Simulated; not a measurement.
**Sn2SeS: short molecular dynamics**

This session takes Sn2SeS and sets out to run short molecular dynamics at set temperatures.

Computed with an electronic-structure code (DFT PBEsol, scalar-relativistic, plane waves, PAW, unless a step's input says otherwise).

## Step 1: The system as given

It takes space group Pmc2_1 (No. 26, orthorhombic). Conventional cell: a = 4.039 Å, b = 4.652 Å, c = 11.490 Å, α = 90.00°, β = 90.00°, γ = 90.00°. Around Sn (site symmetry m) lie 2 S at 2.66 Å and 1 Se at 2.78 Å. Sn (site symmetry m) has 1 S at 2.62 Å and 2 Se at 2.75 Å as nearest neighbours. Se (site symmetry m) is surrounded by 3 Sn at 2.75 to 2.78 Å. S (site symmetry m) is surrounded by 3 Sn at 2.62 to 2.66 Å.

As a file:

```cif
data_structure
_symmetry_space_group_name_H-M 'Pmc2_1'
_symmetry_Int_Tables_number 26
_cell_length_a 4.0385
_cell_length_b 4.6518
_cell_length_c 11.4896
_cell_angle_alpha 90.000
_cell_angle_beta 90.000
_cell_angle_gamma 90.000
_cell_volume 215.85
loop_
_atom_site_label
_atom_site_type_symbol
_atom_site_symmetry_multiplicity
_atom_site_Wyckoff_symbol
_atom_site_fract_x
_atom_site_fract_y
_atom_site_fract_z
_atom_site_occupancy
Sn1 Sn 2 a 0.00000 0.10539 0.61744 1
Sn2 Sn 2 b 0.50000 0.35857 0.37707 1
Se1 Se 2 a 0.00000 0.75679 0.35275 1
S1 S 2 b 0.50000 0.74453 0.65274 1
```

Source of the structure: the Materials Project (structure only).

## Step 2: A first look at the start

input.yaml reads:

```yaml
crystal:
  lattice:
    - [4.0385017, 0.0, 0.0]
    - [0.0, 4.65176015, 0.0]
    - [0.0, 0.0, 11.489627]
  atoms:
    - { symbol: Sn, position: [0.0, 0.10538731, 0.61743549] }
    - { symbol: Sn, position: [0.0, 0.89461269, 0.11743549] }
    - { symbol: Sn, position: [0.5, 0.35856766, 0.37707226] }
    - { symbol: Sn, position: [0.5, 0.64143234, 0.87707226] }
    - { symbol: Se, position: [0.0, 0.75678743, 0.35274969] }
    - { symbol: Se, position: [0.0, 0.24321257, 0.85274969] }
    - { symbol: S, position: [0.5, 0.74453189, 0.65274356] }
    - { symbol: S, position: [0.5, 0.25546811, 0.15274356] }
basis:
  ecutwfc: 420
kpoints:
  mp_grid: { grid: [4, 4, 2] }
hamiltonian:
  xc: pbesol
scf:
  occupations: { method: gaussian, width: 0.1 }
output:
  forces: true
  stress: true
  eigenvalues: true
```

Started as:

```
$ dft run input.yaml --threads 4 --pin off --max-ram 5120MiB --backend cpu --events-out ev --progress --plain --runs-dir out
```

The log of the run, cut to the lines that bear on the results:

```text
Warning: RAYON_NUM_THREADS=4 ignored (pool sized by the plan → 4); use --threads N
[...]
Pseudopotentials: kind: paw
Pseudopotential: Sn, paw, valence charge 14, recommended cutoff 420 eV (normal), Sn.paw
Pseudopotential: Se, paw, valence charge 16, recommended cutoff 420 eV (normal), Se.paw
Pseudopotential: S, paw, valence charge 6, recommended cutoff 420 eV (normal), S.paw
Functional definition: PBEsol
[...]
Crystal: 8 atoms, lattice volume = 215.846 Å³
Basis set: ecut = 420 eV, 4217 PW (Γ), exchange–correlation on 54×64×160 points (8 copies of the dense FFT grid, shifted against one another)
Bands: 60, of which v1, the nominal top of the filled ones, is band 50 counted from 1 (49 counted from 0)
Symmetry: 4 space group operations
Space group: Pmc21 (ITA 26), of the structure as read, at distance tolerance 6.0e-5 Å
k-points: 18 of 32
[...]
SCF iter   1: F=—  HF=-36420.840576 eV  |F-HF|=—  |Δ(HF+E_count)|=         —  Δρ=4.51e-3  dr2=9.11e-2  ethr=1.77e-3  ⟨swp⟩=7.6  Hψ=4285  notcnv=0
[...]
SCF iter   7: F=-36420.813893 eV  HF=-36420.813893 eV  |F-HF|=1.06e-8  |Δ(HF+E_count)|=   2.18e-7  Δρ=3.51e-6  dr2=3.55e-8  ethr=1.00e-10  ⟨swp⟩=4.9  Hψ=4009  notcnv=0
[...]
SCF converged after 7 iterations
Free energy (F): -36420.813893 eV
[...]
E sigma→0 (E₀):  -36420.813893 eV
Fermi energy:    8.228450 eV
[...]
--- Forces (eV/Å), atoms counted from 1 ---
  atom   1  Sn     0.00000000     0.02647858    -0.03574486
  atom   2  Sn     0.00000000    -0.02647858    -0.03574486
  atom   3  Sn     0.00000000    -0.08438356     0.01616309
  atom   4  Sn     0.00000000     0.08438356     0.01616309
  atom   5  Se     0.00000000     0.09700503     0.07677764
  atom   6  Se     0.00000000    -0.09700503     0.07677764
  atom   7  S      0.00000000    -0.06173239    -0.05719516
  atom   8  S      0.00000000     0.06173239    -0.05719516
[...]
--- Stress (GPa, compression-positive) ---
       -1.186654       0.000000       0.000000
        0.000000      -2.135021       0.000000
        0.000000       0.000000      -1.400682
  P = ⅓ Tr σ = -1.5741 GPa (-15.741 kbar)
--- Band table (eV; the first three rows and the last of 18) ---
[...]
```

It took 3.3 s on 4 threads of Intel Xeon 6975P-C (Granite Rapids), shared host; peak memory 0.73 GiB.

The cell is taken as given, not relaxed at this level.

## Step 3: The perfect supercell on the trajectory's mesh

input.yaml reads:

```yaml
crystal:
  lattice:
    - [-4.0385017, -4.65176015, 0.0]
    - [-4.0385017, 4.65176015, 0.0]
    - [0.0, 0.0, -11.489627]
  atoms:
    - { symbol: Sn, position: [0.447306345, 0.552693655, 0.38256451] }
    - { symbol: Sn, position: [0.947306345, 0.052693655, 0.38256451] }
    - { symbol: Sn, position: [0.052693655, 0.947306345, 0.88256451] }
    - { symbol: Sn, position: [0.552693655, 0.447306345, 0.88256451] }
    - { symbol: Sn, position: [0.07071617, 0.42928383, 0.62292774] }
    - { symbol: Sn, position: [0.57071617, 0.92928383, 0.62292774] }
    - { symbol: Sn, position: [0.92928383, 0.57071617, 0.12292774] }
    - { symbol: Sn, position: [0.42928383, 0.07071617, 0.12292774] }
    - { symbol: Se, position: [0.121606285, 0.878393715, 0.64725031] }
    - { symbol: Se, position: [0.621606285, 0.378393715, 0.64725031] }
    - { symbol: Se, position: [0.378393715, 0.621606285, 0.14725031] }
    - { symbol: Se, position: [0.878393715, 0.121606285, 0.14725031] }
    - { symbol: S, position: [0.877734055, 0.622265945, 0.34725644] }
    - { symbol: S, position: [0.377734055, 0.122265945, 0.34725644] }
    - { symbol: S, position: [0.122265945, 0.377734055, 0.84725644] }
    - { symbol: S, position: [0.622265945, 0.877734055, 0.84725644] }
  symmetry: { detect: false }
basis:
  ecutwfc: 420
kpoints:
  mp_grid: { grid: [2, 2, 1], shift: [0.5, 0.5, 0.0] }
hamiltonian:
  xc: pbesol
scf:
  occupations: { method: gaussian, width: 0.1 }
output:
  forces: true
  stress: true
  eigenvalues: true
```

Started as:

```
$ dft run input.yaml --threads 4 --pin off --max-ram 5120MiB --backend cpu --events-out ev --progress --plain --runs-dir out
```

The log of the run, cut to the lines that bear on the results:

```text
Warning: RAYON_NUM_THREADS=4 ignored (pool sized by the plan → 4); use --threads N
[...]
[... 5 set-up lines as earlier in the session ...]
[...]
Crystal: 16 atoms, lattice volume = 431.692 Å³
Basis set: ecut = 420 eV, 8453 PW (Γ), exchange–correlation on 90×90×160 points (8 copies of the dense FFT grid, shifted against one another)
Bands: 120, of which v1, the nominal top of the filled ones, is band 100 counted from 1 (99 counted from 0)
Symmetry: 1 space group operations
k-points: 2 of 4 (time reversal used)
[...]
SCF iter   1: F=—  HF=-72841.362371 eV  |F-HF|=—  |Δ(HF+E_count)|=         —  Δρ=4.58e-3  dr2=1.50e-1  ethr=1.77e-3  ⟨swp⟩=7.5  Hψ=967  notcnv=0
[...]
SCF iter   7: F=-72841.319920 eV  HF=-72841.319920 eV  |F-HF|=4.97e-8  |Δ(HF+E_count)|=   1.43e-8  Δρ=2.64e-6  dr2=6.44e-8  ethr=5.00e-11  ⟨swp⟩=10.0  Hψ=1189  notcnv=0
[...]
SCF converged after 7 iterations
Free energy (F): -72841.319920 eV
[...]
E sigma→0 (E₀):  -72841.319920 eV
Fermi energy:    8.132331 eV
[...]
--- Forces (eV/Å), atoms counted from 1 ---
  atom   1  Sn    -0.00000042     0.03311088     0.08523212
  atom   2  Sn     0.00000042     0.03311193     0.08523193
  atom   3  Sn    -0.00000015    -0.03312341     0.08523892
  atom   4  Sn     0.00000029    -0.03312242     0.08523963
  atom   5  Sn    -0.00000012    -0.22281844    -0.16772394
  atom   6  Sn     0.00000004    -0.22281843    -0.16772364
  atom   7  Sn    -0.00000133     0.22282425    -0.16773753
  atom   8  Sn     0.00000142     0.22282360    -0.16773716
[...]
--- Stress (GPa, compression-positive) ---
       -1.698373       0.000000      -0.000000
        0.000000      -3.475909      -0.000023
       -0.000000      -0.000024       2.082073
  P = ⅓ Tr σ = -1.0307 GPa (-10.307 kbar)
--- Band table (eV) ---
[...]
```

Wall time 2.6 s (4 threads of Intel Xeon 6975P-C (Granite Rapids), shared host); peak memory 0.86 GiB.

## Step 4: Molecular dynamics, 800 K

44 steps of 1.5 fs with a Langevin thermostat, velocities drawn for 800 K, at 1.02 times the reference volume.

input.yaml: that of step 3 with these lines changed.

```diff
@@ -2,5 +2,5 @@
   lattice:
-    - [-4.0385017, -4.65176015, 0.0]
-    - [-4.0385017, 4.65176015, 0.0]
-    - [0.0, 0.0, -11.489627]
+    - [-4.0652475238, -4.6825674064, 0.0]
+    - [-4.0652475238, 4.6825674064, 0.0]
+    - [0.0, 0.0, -11.5657194626]
   atoms:
@@ -22,3 +22,2 @@
     - { symbol: S, position: [0.622265945, 0.877734055, 0.84725644] }
-  symmetry: { detect: false }
 basis:
@@ -30,3 +29,5 @@
 scf:
-  occupations: { method: gaussian, width: 0.1 }
+  occupations: { method: fermi_dirac, width: 0.0689 }
+  lower_state_search: "off"
+  convergence: { dr2_threshold: 1.0e-07 }
 output:
@@ -34,2 +35,9 @@
   stress: true
-  eigenvalues: true
+md:
+  timestep: 1.5
+  n_steps: 44
+  ensemble: nvt_langevin
+  temperature: 800.0
+  initial_velocities: maxwell_boltzmann
+  seed: 41741
+  friction: 0.02
```

Started as:

```
$ dft run input.yaml --threads 4 --pin off --max-ram 5120MiB --backend cpu --events-out ev --progress --plain --runs-dir out
```

The log of the run, cut to the lines that bear on the results:

```text
Warning: md: disabling space-group detection — thermal motion breaks the input geometry's symmetry, so no spatial operation reduces the k-mesh or symmetrises the density; time reversal is kept, so that k and −k are solved as one point where they differ and the mesh holds both, and exact [...]
Warning: output.stress: scf.convergence.dr2_threshold = 1e-7 eV (the SCF's general default) is looser than the 1.6e-9 eV advised for a printed stress (1e-10 eV for each atom of the cell: 16). What an SCF threshold leaves in a stress goes as its square root, and in the free energy as the [...]
Warning: RAYON_NUM_THREADS=4 ignored (pool sized by the plan → 4); use --threads N
[...]
[... 5 set-up lines as earlier in the session ...]
[...]
Crystal: 16 atoms, lattice volume = 440.325 Å³
Basis set: ecut = 420 eV, 8653 PW (Γ), exchange–correlation on 90×90×160 points (8 copies of the dense FFT grid, shifted against one another)
Bands: 120, of which v1, the nominal top of the filled ones, is band 100 counted from 1 (99 counted from 0)
[... 1 set-up line as earlier in the session ...]
k-points: 2 of 4 (time reversal used)
[...]
SCF iter   1: F=—  HF=-72841.281466 eV  |F-HF|=—  |Δ(HF+E_count)|=         —  Δρ=4.54e-3  dr2=1.52e-1  ethr=1.77e-3  ⟨swp⟩=7.0  Hψ=966  notcnv=0  defer=1
[...]
md step     0: t =     0.00 fs  T =   750.0 K  F+E_penalty+E_count = -72841.23841816 eV  E_kin = 1.551120 eV  P_inst = -1.6071 GPa  (8 SCF iters)
[...]
md step     1: t =     1.50 fs  T =   808.7 K  F+E_penalty+E_count = -72841.23085088 eV  E_kin = 1.672606 eV  P_inst = -1.4778 GPa  (6 SCF iters)
[...]
SCF iter   1: F=—  HF=-72841.217974 eV  |F-HF|=—  |Δ(HF+E_count)|=         —  Δρ=5.81e-4  dr2=1.48e-3  ethr=8.11e-7  ⟨swp⟩=2.5  Hψ=1135  notcnv=0
[...]
```

## Step 5: More of the same log: dynamics (nvt_langevin) at 800 K, volume x 1.02

The log, continued, cut to the lines that bear on the results:

```text
SCF iter   2: F=—  HF=-72841.217613 eV  |F-HF|=—  |Δ(HF+E_count)|=   3.61e-4  Δρ=2.81e-4  dr2=3.47e-4  ethr=7.40e-7  ⟨swp⟩=2.5  Hψ=341  notcnv=0
[...]
md step     2: t =     3.00 fs  T =   786.0 K  F+E_penalty+E_count = -72841.21747079 eV  E_kin = 1.625474 eV  P_inst = -1.3802 GPa  (6 SCF iters)
[...]
md step    12: t =    18.00 fs  T =   751.7 K  F+E_penalty+E_count = -72840.85265599 eV  E_kin = 1.554592 eV  P_inst = -0.2061 GPa  (4 SCF iters)
[...]
md step    22: t =    33.00 fs  T =   684.4 K  F+E_penalty+E_count = -72840.21813362 eV  E_kin = 1.415488 eV  P_inst = 1.2632 GPa  (4 SCF iters)
[...]
md step    32: t =    48.00 fs  T =   669.6 K  F+E_penalty+E_count = -72839.90150196 eV  E_kin = 1.384897 eV  P_inst = 1.6973 GPa  (4 SCF iters)
[...]
SCF converged after 6 iterations
Free energy (F): -72840.012921 eV
[...]
E sigma→0 (E₀):  -72840.012863 eV
Entropy (-TS):   -0.000116 eV (-0.007 meV/atom)
Fermi energy:    7.928521 eV
[...]
--- Forces (eV/Å), atoms counted from 1 ---
  atom   1  Sn     0.06333842     0.18455114    -0.66615244
  atom   2  Sn    -0.03198495     0.32667774    -0.04508241
  atom   3  Sn     0.00003616     0.08495983    -2.00549861
  atom   4  Sn    -0.92837668    -1.15975005    -0.16668450
  atom   5  Sn    -0.42948146    -0.49303771    -0.26181029
  atom   6  Sn    -0.58879164    -0.90914246     0.49431810
  atom   7  Sn    -1.04811227     0.85229057    -0.38259915
  atom   8  Sn    -0.60044420     1.10940016    -0.11167354
[...]
--- Stress (GPa, compression-positive) ---
        0.277187       0.253124       0.055831
        0.253124      -0.676797      -0.322232
        0.055831      -0.322232       2.571268
  P = ⅓ Tr σ = 0.7239 GPa (7.239 kbar)
--- MD trajectory: 44 steps, t = 0.0 → 66.0 fs ---
  final state: T = 832.7 K   F+E_penalty+E_count = -72840.01292099 eV   E_kin = 1.722193 eV
```

Wall time 88 s (4 threads of Intel Xeon 6975P-C (Granite Rapids), shared host); peak memory 0.98 GiB.

## Step 6: Along the run

Every 2 steps (energy changes from step 0; pressure with its kinetic part):

```
time (fs)  T (K)  potential (meV/atom)  pressure (GPa)
      0.0    750                   0.0            -1.6
      3.0    786                   1.3            -1.4
      6.0    838                   3.6            -1.1
      9.0    858                   7.2            -0.9
     12.0    812                  12.2            -0.7
     15.0    828                  17.6            -0.4
     18.0    752                  24.1            -0.2
     21.0    720                  32.0             0.1
     24.0    621                  39.4             0.4
     27.0    647                  47.0             0.7
     30.0    692                  55.2             1.0
     33.0    684                  63.8             1.3
     36.0    651                  70.5             1.4
     39.0    606                  75.7             1.6
     42.0    563                  78.6             1.6
     45.0    650                  80.9             1.6
     48.0    670                  83.6             1.7
     51.0    760                  86.5             1.8
     54.0    688                  88.8             1.8
     57.0    791                  88.8             1.7
     60.0    794                  85.7             1.6
     63.0    797                  81.2             1.4
     66.0    833                  76.6             1.1
```

Positions and forces at chosen times:

```xyz
16
Lattice="-4.065 -4.683 0.000 -4.065 4.683 0.000 0.000 0.000 -11.566" Properties=species:S:1:pos:R:3:forces:R:3 pbc="T T T" time_fs=43.5 T_K=601
Sn   -4.036    0.488   -4.309   -0.052    0.254   -0.857
Sn   -3.891   -4.277   -4.327   -0.589    1.201   -0.923
Sn   -3.990    4.153  -10.125   -1.079   -0.745   -1.866
Sn   -4.018   -0.532  -10.154   -0.336   -0.515    0.010
Sn   -1.989    1.627   -7.254   -0.567   -0.603   -0.512
Sn   -6.085    1.796   -7.209   -0.462   -0.856    0.443
Sn   -6.006   -1.792   -1.397   -0.564    0.522   -0.167
Sn   -2.045   -1.789   -1.532   -0.722    1.309   -0.045
Se   -4.146    3.452   -7.711    0.288    0.363    1.876
Se   -4.215   -1.211   -7.390    0.632    0.655   -0.047
Se   -4.216    1.244   -1.769    1.024   -1.037    0.896
Se   -4.113   -3.589   -1.774    0.320   -0.451    0.789
S    -6.140   -1.184   -4.079    0.833   -0.935    0.208
S    -1.924   -1.035   -4.143   -0.420   -0.750    0.094
S    -2.247    1.228  -10.023    0.683    0.330    0.341
S    -6.186    0.892   -9.701    1.012    1.256   -0.237
16
Lattice="-4.065 -4.683 0.000 -4.065 4.683 0.000 0.000 0.000 -11.566" Properties=species:S:1:pos:R:3:forces:R:3 pbc="T T T" time_fs=66.0 T_K=833
Sn   -4.056    0.505   -4.258    0.063    0.185   -0.666
Sn   -3.877   -4.279   -4.373   -0.032    0.327   -0.045
Sn   -4.056    4.132  -10.129    0.000    0.085   -2.005
Sn   -3.938   -0.541  -10.099   -0.928   -1.160   -0.167
Sn   -2.011    1.542   -7.359   -0.429   -0.493   -0.262
Sn   -6.068    1.829   -7.159   -0.589   -0.909    0.494
Sn   -5.948   -1.797   -1.352   -1.048    0.852   -0.383
Sn   -2.060   -1.722   -1.525   -0.600    1.109   -0.112
Se   -4.092    3.391   -7.753    0.271    0.398    2.240
Se   -4.261   -1.243   -7.366    0.785    0.495   -0.006
Se   -4.267    1.237   -1.685    1.048   -0.949    0.751
Se   -4.141   -3.565   -1.671    0.828   -0.932    0.094
S    -5.979   -1.325   -4.118   -0.181   -0.071    0.280
S    -1.936   -1.087   -4.144   -0.206   -0.453    0.005
S    -2.266    1.195  -10.032    1.220    0.844    0.272
S    -6.051    0.848   -9.616   -0.201    0.671   -0.491
```

Pair distribution functions g(r) over the second half, up to half the cell's height:

```
r (Å)  S-Sn  Se-Sn
 2.25   0.0    0.0
 2.35   1.2    0.0
 2.45   2.7    1.7
 2.55   4.2    4.0
 2.65   5.1    5.1
 2.75   3.6    3.5
 2.85   1.5    3.8
 2.95   0.7    0.3
```

## Step 7: What came out

```
                                                quantity                        value
               mean temperature, second half (800 K run)           699 K, spread 86 K
                  mean pressure, second half (800 K run)                      1.6 GPa
mean potential energy above the perfect cell (800 K run)                  86 meV/atom
       mean square move, first to last frame (800 K run)  S 0.08, Se 0.05, Sn 0.03 Å²
```

**Reading.** Over the second half of the 800 K run the temperature averages 699 K, with a standard deviation of 86 K. Among the stored frames no atom gets farther than 0.4 Å from its first place (drift of the whole removed), against a shortest distance of 2.64 Å, so within this short run the atoms stay near their sites. The trajectories are far too short for converged averages.
